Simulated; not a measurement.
# YAu (110): surface energy and levels

Aim: for YAu, relax the bulk, then compute energy, relaxation and work function or band edges of the (110) face.

Method: DFT PBEsol, scalar-relativistic, plane waves, PAW.

1 further run of the same task is left out (it didn't finish).

### Step 1. The starting structure

It takes space group Pm-3m (No. 221, cubic). The conventional cell has a = 3.559 Å, b = 3.559 Å, c = 3.559 Å, α = 90.00°, β = 90.00°, γ = 90.00°. Around Y (site symmetry m-3m) lie 8 Au at 3.08 Å. Au (site symmetry m-3m) is surrounded by 8 Y at 3.08 Å.

Structure file:

```
Y Au
1.0
     3.55900    0.00000    0.00000
     0.00000    3.55900    0.00000
     0.00000    0.00000    3.55900
Y Au
1 1
Cartesian
  0.0000 0.0000 0.0000
  1.7795 1.7795 1.7795
```

### Step 2. Quick check of gap, pressure and forces

input.yaml

```yaml
crystal:
  lattice:
    - [3.5589998453, 0.0, 0.0]
    - [0.0, 3.5589998453, 0.0]
    - [0.0, 0.0, 3.5589998453]
  atoms:
    - { symbol: "Y", position: [0.0, 0.0, 0.0] }
    - { symbol: Au, position: [0.5, 0.5, 0.5] }
basis:
  ecutwfc: 420
kpoints:
  mp_grid: { grid: [6, 6, 6] }
hamiltonian:
  xc: pbesol
scf:
  occupations: { method: gaussian, width: 0.1 }
output:
  forces: true
  stress: true
  eigenvalues: true
```

Launch:

```bash
dft run input.yaml --threads 2 --pin off --max-ram 5632MiB --backend cpu --events-out ev --progress --plain --runs-dir out
```

Output, cut to the lines that bear on the results:

```text
[...]
SCF converged after 6 iterations
Free energy (F): -16803.911601 eV
[...]
E sigma→0 (E₀):  -16803.909699 eV
Entropy (-TS):   -0.003803 eV (-1.901 meV/atom)
Fermi energy:    14.894478 eV
[...]
--- Forces (eV/Å), atoms counted from 1 ---
  atom   1  Y     -0.00000000     0.00000000     0.00000000
  atom   2  Au     0.00000000     0.00000000     0.00000000
[...]
--- Stress (GPa, compression-positive) ---
       -0.491602       0.000000       0.000000
        0.000000      -0.491602       0.000000
        0.000000       0.000000      -0.491602
  P = ⅓ Tr σ = -0.4916 GPa (-4.916 kbar)
--- Band table (eV; the first three rows and the last of 20) ---
  k-point 0: bands = ["-91.1340", "-42.4905", "-42.4905", "-42.4905", "-27.8565", "-7.7348", "-7.7348", "-7.7348", "7.4239", "9.3490", "9.3490", "10.6003", "10.6003", "10.6003", "15.9333", "15.9333", "19.5334", "19.5334", "19.5334"]
[...]
```

Wall time 0.73 s (2 threads of Arm Neoverse V1, shared host); peak memory 0.3 GiB.

The probe gives pressure -0.5 GPa, largest force 0.00 eV/Å, gap on this mesh none (metal). By this gap the next run takes a mesh of 12×12×12.

### Step 3. Relaxing cell and atoms

input.yaml, as its differences from that of step 2:

```diff
@@ -11,3 +11,3 @@
 kpoints:
-  mp_grid: { grid: [6, 6, 6] }
+  mp_grid: { grid: [12, 12, 12] }
 hamiltonian:
@@ -20 +20,10 @@
   eigenvalues: true
+  write_density: true
+  write_potential: true
+  elf: true
+  volumetric_format: npy
+relax:
+  adjacent_minimum: "off"
+  f_tol: 0.005
+  max_steps: 80
+  cell: { stress_tol: 0.05 }
```

Launch:

```bash
dft run input.yaml --threads 2 --pin off --max-ram 5632MiB --backend cpu --events-out ev --progress --plain --runs-dir out
```

Output:

```text
Warning: RAYON_NUM_THREADS=2 ignored (pool sized by the plan → 2); use --threads N
Engine: dft, aarch64-unknown-linux-gnu
Pseudopotentials: kind: paw
Pseudopotential: Y, paw, valence charge 11, recommended cutoff 420 eV (normal), Y.paw
Pseudopotential: Au, paw, valence charge 19, recommended cutoff 420 eV (normal), Au.paw
Functional definition: PBEsol
  exchange = pbesol_x
  correlation = pbesol_c
Crystal: 2 atoms, lattice volume = 45.080 Å³
Basis set: ecut = 420 eV, 895 PW (Γ), exchange–correlation on 48×48×48 points (8 copies of the dense FFT grid, shifted against one another)
Bands: 19, of which v1, the nominal top of the filled ones, is band 15 counted from 1 (14 counted from 0)
Symmetry: 48 space group operations
Space group: Pm-3m (ITA 221), of the structure as read, at distance tolerance 3.6e-5 Å
k-points: 84 of 1728
Non-local potential: Y, projectors of the file, l = 0: 3, l = 1: 2, l = 2: 2, l = 3: 1
Non-local potential: Au, projectors of the file, l = 0: 3, l = 1: 2, l = 2: 2, l = 3: 1
PAW form: soft (Blöchl's): semilocal exchange-correlation on the pseudo side does not see the compensation charge
PAW frozen core: Y, regenerated for the run's functional, and the local potential with it (the file was generated under x = pbe(κ = 0.804, μ = 0.2195149727645171), c = pbe(β = 0.06672455060314922))
PAW frozen core: Au, regenerated for the run's functional, and the local potential with it (the file was generated under x = pbe(κ = 0.804, μ = 0.2195149727645171), c = pbe(β = 0.06672455060314922))
PAW one-centre angular grid: Y, 590 points (default); XC on 64 Gauss nodes
PAW one-centre angular grid: Au, 590 points (default); XC on 64 Gauss nodes
Initial density: superposition of atomic densities (neutral atoms: chi_scale 0, normalization atom), corrected by the library's trained network
Initial wavefunctions: pseudopotential atomic-orbital guess
Functional: x = pbesol(κ = 0.804, μ = 0.12345679012345678), c = pbesol(β = 0.046)
SCF iter   1: F=—  HF=-16803.918035 eV  |F-HF|=—  |Δ(HF+E_count)|=         —  Δρ=4.45e-3  dr2=9.62e-3  ethr=1.77e-3  ⟨swp⟩=4.5  Hψ=6348  notcnv=0
preconditioner: auto → Kerker (q_TF=auto, 2.549 Å⁻¹)  [metal: Δε(μ)=0.053 eV  Ē_g=12.034 eV  σ=0.100 eV  W_gap=0.28  n_scr=18 (ndim 8)  ℏωp=24.7 eV  f_vac=0.000  D(μ)=0.58/eV (n_scr^D=0)]
SCF iter   2: F=—  HF=-16803.917172 eV  |F-HF|=—  |Δ(HF+E_count)|=   8.63e-4  Δρ=1.89e-3  dr2=1.60e-3  ethr=3.21e-5  ⟨swp⟩=2.0  Hψ=2742  notcnv=0
SCF iter   3: F=—  HF=-16803.916632 eV  |F-HF|=—  |Δ(HF+E_count)|=   5.40e-4  Δρ=7.07e-4  dr2=2.66e-4  ethr=5.34e-6  ⟨swp⟩=2.5  Hψ=2337  notcnv=0
SCF iter   4: F=—  HF=-16803.916535 eV  |F-HF|=—  |Δ(HF+E_count)|=   9.67e-5  Δρ=1.20e-4  dr2=4.27e-6  ethr=8.88e-7  ⟨swp⟩=2.0  Hψ=2351  notcnv=0
SCF iter   5: F=—  HF=-16803.916502 eV  |F-HF|=—  |Δ(HF+E_count)|=   3.38e-5  Δρ=2.27e-5  dr2=2.32e-7  ethr=1.42e-8  ⟨swp⟩=2.1  Hψ=2239  notcnv=0
SCF iter   6: F=-16803.916502 eV  HF=-16803.916502 eV  |F-HF|=1.59e-9  |Δ(HF+E_count)|=   1.07e-9  Δρ=4.02e-6  dr2=5.69e-9  ethr=3.33e-10  ⟨swp⟩=8.8  Hψ=10046  notcnv=0
SCF 1 converged in 6 iterations: F = -16803.916502 eV  dr2 = 5.69e-9
relax step   1: F+E_penalty+E_count = -16803.91650157 eV  Δ(F+E_penalty+E_count) = +0.000e0 eV  max|allowed force component| = 5.128e-29 eV/Å  Δτ_max = 0.0000 Å  P = -0.760 GPa  Ω = 45.080 Å³  (6 SCF iters, dr2 threshold 1.00e-7 eV, accepted)
Crystal: 2 atoms, lattice volume = 44.319 Å³
Basis set: ecut = 420 eV, 847 PW (Γ), exchange–correlation on 48×48×48 points (8 copies of the dense FFT grid, shifted against one another)
Initial density: handed on by an earlier stage of this run
Initial wavefunctions: those handed on with the density
iter 1 solved again at ethr=3.04e-5 eV; its pass at ethr=3.10e-3 eV (dr2=9.11e-3 eV) is discarded
SCF iter   1: F=—  HF=-16803.918599 eV  |F-HF|=—  |Δ(HF+E_count)|=         —  Δρ=3.10e-3  dr2=8.97e-3  ethr=3.04e-5  ⟨swp⟩=1.0  Hψ=8452  notcnv=0
preconditioner: auto → Kerker (q_TF=auto, 2.557 Å⁻¹)  [metal: Δε(μ)=0.026 eV  Ē_g=12.079 eV  σ=0.100 eV  W_gap=0.15  n_scr=18 (ndim 8)  ℏωp=24.9 eV  f_vac=0.000  D(μ)=0.64/eV (n_scr^D=0)]
SCF iter   2: F=—  HF=-16803.916669 eV  |F-HF|=—  |Δ(HF+E_count)|=   1.93e-3  Δρ=1.12e-3  dr2=1.04e-3  ethr=2.99e-5  ⟨swp⟩=2.2  Hψ=2053  notcnv=0
SCF iter   3: F=—  HF=-16803.916404 eV  |F-HF|=—  |Δ(HF+E_count)|=   2.65e-4  Δρ=4.86e-4  dr2=1.25e-4  ethr=3.48e-6  ⟨swp⟩=2.0  Hψ=2034  notcnv=0
SCF iter   4: F=—  HF=-16803.916341 eV  |F-HF|=—  |Δ(HF+E_count)|=   6.33e-5  Δρ=7.07e-5  dr2=1.76e-6  ethr=4.15e-7  ⟨swp⟩=2.0  Hψ=2797  notcnv=0
SCF iter   5: F=-16803.916340 eV  HF=-16803.916340 eV  |F-HF|=1.17e-7  |Δ(HF+E_count)|=   2.60e-7  Δρ=1.70e-5  dr2=1.72e-7  ethr=6.67e-10  ⟨swp⟩=9.3  Hψ=10990  notcnv=0
SCF 2 converged in 5 iterations: F = -16803.916340 eV  dr2 = 1.72e-7
relax step   2: F+E_penalty+E_count = -16803.91634037 eV  Δ(F+E_penalty+E_count) = +1.612e-4 eV  max|allowed force component| = 1.735e-29 eV/Å  Δτ_max = 0.0000 Å  P = +0.896 GPa  Ω = 44.319 Å³  energy of the carried Pulay correction = +1.002e-4 eV  (5 SCF iters, dr2 threshold 2.00e-7 eV, rejected (line search))
Crystal: 2 atoms, lattice volume = 44.727 Å³
iter 1 solved again at ethr=6.59e-6 eV; its pass at ethr=3.10e-3 eV (dr2=1.98e-3 eV) is discarded
SCF iter   1: F=—  HF=-16803.918078 eV  |F-HF|=—  |Δ(HF+E_count)|=         —  Δρ=1.65e-3  dr2=2.57e-3  ethr=6.59e-6  ⟨swp⟩=2.3  Hψ=8228  notcnv=0
preconditioner: auto → Kerker (q_TF=auto, 2.553 Å⁻¹)  [metal: Δε(μ)=0.031 eV  Ē_g=12.103 eV  σ=0.100 eV  W_gap=0.17  n_scr=18 (ndim 8)  ℏωp=24.8 eV  f_vac=0.000  D(μ)=0.58/eV (n_scr^D=0)]
SCF iter   2: F=—  HF=-16803.917527 eV  |F-HF|=—  |Δ(HF+E_count)|=   5.52e-4  Δρ=6.13e-4  dr2=3.10e-4  ethr=6.59e-6  ⟨swp⟩=2.0  Hψ=2121  notcnv=0
SCF iter   3: F=—  HF=-16803.917444 eV  |F-HF|=—  |Δ(HF+E_count)|=   8.26e-5  Δρ=2.56e-4  dr2=3.76e-5  ethr=1.03e-6  ⟨swp⟩=2.1  Hψ=2050  notcnv=0
SCF iter   4: F=—  HF=-16803.917405 eV  |F-HF|=—  |Δ(HF+E_count)|=   3.89e-5  Δρ=4.51e-5  dr2=7.76e-7  ethr=1.25e-7  ⟨swp⟩=2.0  Hψ=2780  notcnv=0
SCF iter   5: F=—  HF=-16803.917403 eV  |F-HF|=—  |Δ(HF+E_count)|=   2.06e-6  Δρ=1.45e-5  dr2=1.11e-7  ethr=2.59e-9  ⟨swp⟩=2.3  Hψ=2396  notcnv=0
SCF iter   6: F=—  HF=-16803.917403 eV  |F-HF|=—  |Δ(HF+E_count)|=   1.93e-8  Δρ=1.66e-6  dr2=1.11e-9  ethr=3.72e-10  ⟨swp⟩=2.0  Hψ=2176  notcnv=0
SCF iter   7: F=—  HF=-16803.917403 eV  |F-HF|=—  |Δ(HF+E_count)|=  1.09e-11  Δρ=3.10e-7  dr2=3.21e-11  ethr=3.69e-12  ⟨swp⟩=2.6  Hψ=2637  notcnv=0
SCF iter   8: F=-16803.917403 eV  HF=-16803.917403 eV  |F-HF|=0.00e0  |Δ(HF+E_count)|=    0.00e0  Δρ=6.45e-8  dr2=1.33e-12  ethr=1.00e-12  ⟨swp⟩=5.0  Hψ=6198  notcnv=0
SCF 3 converged in 8 iterations: F = -16803.917403 eV  dr2 = 1.33e-12
relax step   3: F+E_penalty+E_count = -16803.91740317 eV  Δ(F+E_penalty+E_count) = -9.016e-4 eV  max|allowed force component| = 6.738e-30 eV/Å  Δτ_max = 0.0000 Å  P = -0.012 GPa  Ω = 44.727 Å³  energy of the carried Pulay correction = +4.623e-5 eV  (8 SCF iters, accepted)
Initial wavefunctions: pseudopotential atomic-orbital guess (no wavefunctions were taken with the density)
iter 1 solved again at ethr=7.52e-9 eV; its pass at ethr=3.10e-3 eV (dr2=2.26e-6 eV) is discarded
SCF iter   1: F=—  HF=-16803.917386 eV  |F-HF|=—  |Δ(HF+E_count)|=         —  Δρ=1.05e-5  dr2=8.39e-9  ethr=7.52e-9  ⟨swp⟩=4.2  Hψ=11551  notcnv=0
preconditioner: auto → Kerker (q_TF=auto, 2.553 Å⁻¹)  [metal: Δε(μ)=0.009 eV  Ē_g=12.082 eV  σ=0.100 eV  W_gap=0.05  n_scr=18 (ndim 8)  ℏωp=24.8 eV  f_vac=0.000  D(μ)=0.60/eV (n_scr^D=0)]
SCF iter   2: F=—  HF=-16803.917358 eV  |F-HF|=—  |Δ(HF+E_count)|=   2.87e-5  Δρ=5.48e-6  dr2=2.11e-9  ethr=2.80e-11  ⟨swp⟩=2.1  Hψ=2834  notcnv=0
SCF iter   3: F=—  HF=-16803.917358 eV  |F-HF|=—  |Δ(HF+E_count)|=   1.16e-9  Δρ=7.53e-7  dr2=4.08e-11  ethr=7.05e-12  ⟨swp⟩=2.7  Hψ=2790  notcnv=0
SCF iter   4: F=-16803.917358 eV  HF=-16803.917358 eV  |F-HF|=0.00e0  |Δ(HF+E_count)|=  4.37e-11  Δρ=8.01e-8  dr2=1.10e-12  ethr=1.00e-12  ⟨swp⟩=5.5  Hψ=6860  notcnv=0
SCF 4 converged in 4 iterations: F = -16803.917358 eV  dr2 = 1.10e-12
relax step   4: F+E_penalty+E_count = -16803.91735779 eV  Δ(F+E_penalty+E_count) = +4.539e-5 eV  max|allowed force component| = 2.301e-30 eV/Å  Δτ_max = 0.0000 Å  P = -0.011 GPa  Ω = 44.727 Å³  stress off target by 1.13e-2 GPa  SCF on the basis re-selected at this cell (its energy is not comparable with the rows above)  (4 SCF iters)
basis re-selected at this cell: Δ(F+E_penalty+E_count) = +4.539e-5 eV, ΔP = +0.000 GPa vs the last step (what re-selecting the basis moved, of the pressure what is left beyond the Pulay correction that the steps carried, after the strain that the cell walked since its last selection, with what the two solves' SCF thresholds leave and, on support functions, any second-order correction that the steps lacked; it is no measure of the basis error at this ecutwfc). This SCF's stress stands 1.13e-2 GPa from its target on what of the cell is left free (relax.cell.stress_tol is 5.00e-2 GPa) and its largest allowed force component is 2.30e-30 eV/Å (relax.f_tol is 5.00e-3 eV/Å): within both
SCF converged after 4 iterations
Free energy (F): -16803.917358 eV
Harris-Foulkes:  -16803.917358 eV  (|F-HF|=0.00e0)
Internal energy: -16803.914369 eV  (E = F + TS)
E sigma→0 (E₀):  -16803.915863 eV
Entropy (-TS):   -0.002989 eV (-1.494 meV/atom)
Fermi energy:    15.193226 eV
--- Per-component energies (eV) ---
  E_band       = -385.262610
  E_kinetic    = 910.549145
  E_local      = -2768.349321  (includes V_loc(G=0)·N_el)
  E_nonlocal   = 125.551977
  E_hartree    = 1119.564672
  E_xc         = -400.177107
  E_vxc        = -475.238446  (∫ρ·V_xc dr)
  E_paw        = -12337.765263  (= ΣΔE_a)
  E_vpaw       = -416.906612  (= ΣTr[D̂ρ^β])
  E_aug_tail   = 0.001350  (compensation charges beyond the density's cutoff)
  E_ewald      = -3453.748073
  E_core_change = 0.458252  (= ΣΔE_core)
  E_smearing   = -0.002989  (= −TS)
  E_closure    = 0.000000  (closes the sum)
  Σ components = -16803.917358   (vs F -16803.917358, Δ=0.00e0)
--- Forces (eV/Å), atoms counted from 1 ---
  atom   1  Y      0.00000000     0.00000000    -0.00000000
  atom   2  Au     0.00000000    -0.00000000     0.00000000
  max |Σ_I F_I| component: 5.92e-30 eV/Å
--- Stress (GPa, compression-positive) ---
       -0.011288      -0.000000       0.000000
        0.000000      -0.011288       0.000000
        0.000000       0.000000      -0.011288
  P = ⅓ Tr σ = -0.0113 GPa (-0.113 kbar)
--- Band table (eV; the first three rows and the last of 84) ---
  k-point 0: bands = ["-91.0370", "-42.3918", "-42.3918", "-42.3918", "-27.7008", "-7.5785", "-7.5785", "-7.5785", "7.5283", "9.4392", "9.4392", "10.7066", "10.7066", "10.7066", "16.0770", "16.0770", "19.7080", "19.7080", "19.7080"]
  k-point 1: bands = ["-91.0370", "-42.3924", "-42.3918", "-42.3918", "-27.6989", "-7.6052", "-7.5769", "-7.5769", "7.6447", "9.4666", "9.5006", "10.6945", "10.6945", "10.7173", "16.0161", "16.0795", "19.0974", "19.0974", "19.6702"]
  k-point 2: bands = ["-91.0370", "-42.3939", "-42.3917", "-42.3917", "-27.6938", "-7.6774", "-7.5726", "-7.5726", "7.9815", "9.5435", "9.6755", "10.6623", "10.6623", "10.7470", "15.8479", "15.9623", "18.2529", "18.2529", "19.5675"]
  k-point 83: bands = ["-91.0367", "-42.3985", "-42.3985", "-42.3985", "-27.6237", "-7.8592", "-7.8592", "-7.8592", "10.1268", "10.1268", "10.1268", "11.4532", "11.4532", "13.3541", "13.3541", "13.3541", "15.1592", "20.7003", "20.7003"]
--- Relaxed structure (3 steps of the walk, 2 accepted, 1 SCFs on fresh bases) ---
  F+E_penalty+E_count = -16803.91735779 eV   max|allowed force component| = 2.301e-30 eV/Å   (the final SCF, on the basis selected at the relaxed cell)
  cell:  # Å, volume = 44.7274 Å³
    - [3.5496977691282043, 0.0, 1.925929944387236e-34]
    - [6.419766481290786e-35, 3.5496977691282043, 0.0]
    - [6.419766481290786e-35, 0.0, 3.5496977691282043]
  atoms:
    - { symbol: Y, position: [-1.3124459354082916e-46, 2.0506967740754557e-48, -1.2304180644452734e-47] }
    - { symbol: Au, position: [0.5, 0.5, 0.5] }
```

It took 8.7 s on 2 threads of Arm Neoverse V1, shared host; peak memory 0.38 GiB.

Step by step:

| step | E - E(step 1) (eV/cell) | largest force component (eV/Å) | pressure (GPa) | volume (Å³) |
| --- | --- | --- | --- | --- |
| 1 | 0.0000 | 0.0000 | -0.76 | 45.08 |
| 2 | 0.0002 | 0.0000 | 0.90 | 44.32 |
| 3 | -0.0009 | 0.0000 | -0.01 | 44.73 |
| 4 | -0.0009 | 0.0000 | -0.01 | 44.73 |

Step 1 is the start. Step 4 repeats the geometry before it on a plane-wave basis chosen anew for that cell, so its energy need not be comparable with the rows above. Step 2 was tried and not accepted.

|  | before | after | change |
| --- | --- | --- | --- |
| a (Å) | 3.559 | 3.550 | -0.3 % |
| b (Å) | 3.559 | 3.550 | -0.3 % |
| c (Å) | 3.559 | 3.550 | -0.3 % |
| volume (Å³/atom) | 22.54 | 22.36 | -0.8 % |
| shortest distance (Å) | 3.082 | 3.074 | -0.3 % |
| space group (0.01 Å) | Pm-3m | Pm-3m | same |

Forces and stress were held to the start's 48 operations: a distortion of lower symmetry was not tested.

Density in a lattice plane of the grid's cell (edges 3.55 and 3.55 Å, at 0.000 of the third edge), which holds Y.

Ten even steps from ' ' (0.08 e/Å³) to '@' (3.62 e/Å³):
```
@@@@@@@@**==::                      ::==**@@@@@@
@@@@@@##++--..                      ..--++##@@@@
%%##**++--::..                      ..::--++**##
++====--::..                          ..::--====
::::....                                  ....::
                                                
                                                
                                                
                                                
                                                
                                                
                                                
                                                
                                                
::::....                                  ....::
++====--::..                          ..::--====
%%##**++--::..                      ..::--++**##
@@@@@@##++--..                      ..--++##@@@@
@@@@@@@@**==::                      ::==**@@@@@@
%%@@@@@@##==::..                  ..::==##@@@@@@
```
Columns run along the first of these edges and rows up along the second, over one cell in 24 and 20 even steps from the bottom left corner. Atoms in the plane (fractional): Y at (1.00, 1.00).

ELF in the same plane.

Values, 12 rows by 12 columns:
```
0.65 0.78 0.85 0.56 0.10 0.07 0.12 0.07 0.10 0.56 0.85 0.78
0.84 0.85 0.78 0.34 0.09 0.13 0.20 0.13 0.09 0.34 0.78 0.85
0.64 0.56 0.34 0.14 0.13 0.23 0.28 0.23 0.13 0.14 0.34 0.56
0.12 0.10 0.09 0.13 0.23 0.29 0.30 0.29 0.23 0.13 0.09 0.10
0.05 0.07 0.13 0.23 0.29 0.29 0.28 0.29 0.29 0.23 0.13 0.07
0.08 0.12 0.20 0.28 0.30 0.28 0.27 0.28 0.30 0.28 0.20 0.12
0.05 0.07 0.13 0.23 0.29 0.29 0.28 0.29 0.29 0.23 0.13 0.07
0.12 0.10 0.09 0.13 0.23 0.29 0.30 0.29 0.23 0.13 0.09 0.10
0.64 0.56 0.34 0.14 0.13 0.23 0.28 0.23 0.13 0.14 0.34 0.56
0.84 0.85 0.78 0.34 0.09 0.13 0.20 0.13 0.09 0.34 0.78 0.85
0.65 0.78 0.85 0.56 0.10 0.07 0.12 0.07 0.10 0.56 0.85 0.78
0.34 0.65 0.84 0.64 0.12 0.05 0.08 0.05 0.12 0.64 0.84 0.65
```
Columns run along the first of these edges and rows up along the second, over one cell in 12 and 12 even steps from the bottom left corner. Atoms in the plane (fractional): Y at (1.00, 1.00).

Both are smooth fields of the valence electrons: close to the nuclei they are not physical.

### Step 4. Changed: spin_polarized true

input.yaml

```yaml
crystal:
  lattice:
    - [3.5496977691, 0.0, 0.0]
    - [0.0, 3.5496977691, 0.0]
    - [0.0, 0.0, 3.5496977691]
  atoms:
    - { symbol: "Y", position: [0.0, 0.0, 0.0] }
    - { symbol: Au, position: [0.5, 0.5, 0.5] }
basis:
  ecutwfc: 420
kpoints:
  mp_grid: { grid: [12, 12, 12] }
hamiltonian:
  xc: pbesol
scf:
  occupations: { method: gaussian, width: 0.1 }
output:
  forces: true
  eigenvalues: true
  stress: true
magnetization:
  spin_polarized: true
```

Launch:

```bash
dft run input.yaml --threads 2 --pin off --max-ram 5632MiB --backend cpu --events-out ev --progress --plain --runs-dir out
```

Output, cut to the lines that bear on the results:

```text
Warning: RAYON_NUM_THREADS=2 ignored (pool sized by the plan → 2); use --threads N
band count auto-derived: 20 (N_el = 30.0; filled up to band 15; 19 by the electrons, moments and atoms)
[...]
[... 4 set-up lines as earlier in the session ...]
[...]
Crystal: 2 atoms, lattice volume = 44.727 Å³
[...]
--- Stress (GPa, compression-positive) ---
       -0.011079       0.000000       0.000000
        0.000000      -0.011079       0.000000
        0.000000       0.000000      -0.011079
  P = ⅓ Tr σ = -0.0111 GPa (-0.111 kbar)
--- Band table (eV; the first three rows and the last of 168) ---
  k-point 0 ↑: bands = ["-91.0373", "-42.3922", "-42.3922", "-42.3922", "-27.7007", "-7.5784", "-7.5784", "-7.5784", "7.5283", "9.4390", "9.4390", "10.7063", "10.7063", "10.7063", "16.0770", "16.0770", "19.7080", "19.7080", "19.7080", "20.8836"]
[...]
```

Wall time 3.7 s (2 threads of Arm Neoverse V1, shared host); peak memory 0.4 GiB.

```tsv
run	ending	energy change	pressure (GPa)	gap (eV)	force (eV/Å)	cycles	time
step 3	converged	0	0.0	0.00	0.00	-	8.7 s
variant	converged	0.0 meV/atom	0.0	0.00	0.00	11	3.7 s
```


### Step 5. Bulk reference on the slab's mesh

input.yaml

```yaml
crystal:
  lattice:
    - [3.5496977691, 0.0, 0.0]
    - [0.0, 5.0200307274, 0.0]
    - [0.0, 2.5100153637, 2.5100153637]
  atoms:
    - { symbol: "Y", position: [0.0, 0.0, 0.0] }
    - { symbol: Au, position: [0.5, 0.5, 0.0] }
basis:
  ecutwfc: 420
kpoints:
  mp_grid: { grid: [10, 7, 14] }
hamiltonian:
  xc: pbesol
scf:
  occupations: { method: gaussian, width: 0.1 }
output:
  forces: true
  stress: true
  eigenvalues: true
  write_density: true
  write_potential: true
  elf: true
  volumetric_format: npy
```

Launch:

```bash
dft run input.yaml --threads 2 --pin off --max-ram 5632MiB --backend cpu --events-out ev --progress --plain --runs-dir out
```

Output, cut to the lines that bear on the results:

```text
Warning: crystal.symmetry: narrowed to the stabiliser of the k-point mesh — unitary ops 48 → 16; excluded 32 operations that carry a point of the 10×7×14 mesh (shift [0, 0, 0]) off the mesh (the run samples exactly the mesh kpoints.mp_grid names, as under crystal.symmetry.detect: false, [...]
Warning: RAYON_NUM_THREADS=2 ignored (pool sized by the plan → 2); use --threads N
[...]
[... 3 set-up lines as earlier in the session ...]
[...]
Fermi energy:    15.125654 eV
[...]
--- Forces (eV/Å), atoms counted from 1 ---
  atom   1  Y     -0.00000000     0.00000000     0.00000000
  atom   2  Au     0.00000000     0.00000000     0.00000000
[...]
--- Stress (GPa, compression-positive) ---
        0.111443      -0.000000       0.000000
       -0.000000       0.159624       0.000000
        0.000000       0.000000       0.159624
  P = ⅓ Tr σ = 0.1436 GPa (1.436 kbar)
--- Band table (eV; the first three rows and the last of 120) ---
  k-point 0: bands = ["-91.0301", "-42.3874", "-42.3844", "-42.3844", "-27.7005", "-7.5802", "-7.5802", "-7.5743", "7.5285", "9.4407", "9.4442", "10.7096", "10.7096", "10.7125", "16.0750", "16.0799", "19.7054", "19.7100", "19.7100"]
[...]
```

It took 3.6 s on 2 threads of Arm Neoverse V1, shared host; peak memory 0.38 GiB.

Bulk reference and slab share their plane, in-plane mesh and smearing. Its energy with the smearing taken to zero: -8401.9526 eV/atom.

### Step 6. Cutting the (110) slab

Planes are indexed in the bulk's conventional cell (Pm-3m (No. 221)), a = 3.550 Å, b = 3.550 Å, c = 3.550 Å, α = 90.00°, β = 90.00°, γ = 90.00°.

The slab is a (110) slab, 7.5 Å thick as cut, with 15 Å of vacuum; its outer planes are YAu (top) and YAu (bottom).

The slab as cut. Its planes from the bottom up:

```tsv
plane	atoms per cell	height over the lowest (Å)
1	YAu	0.00
2	YAu	2.51
3	YAu	5.02
4	YAu	7.53
```

(Continued in part 2 of 3.)
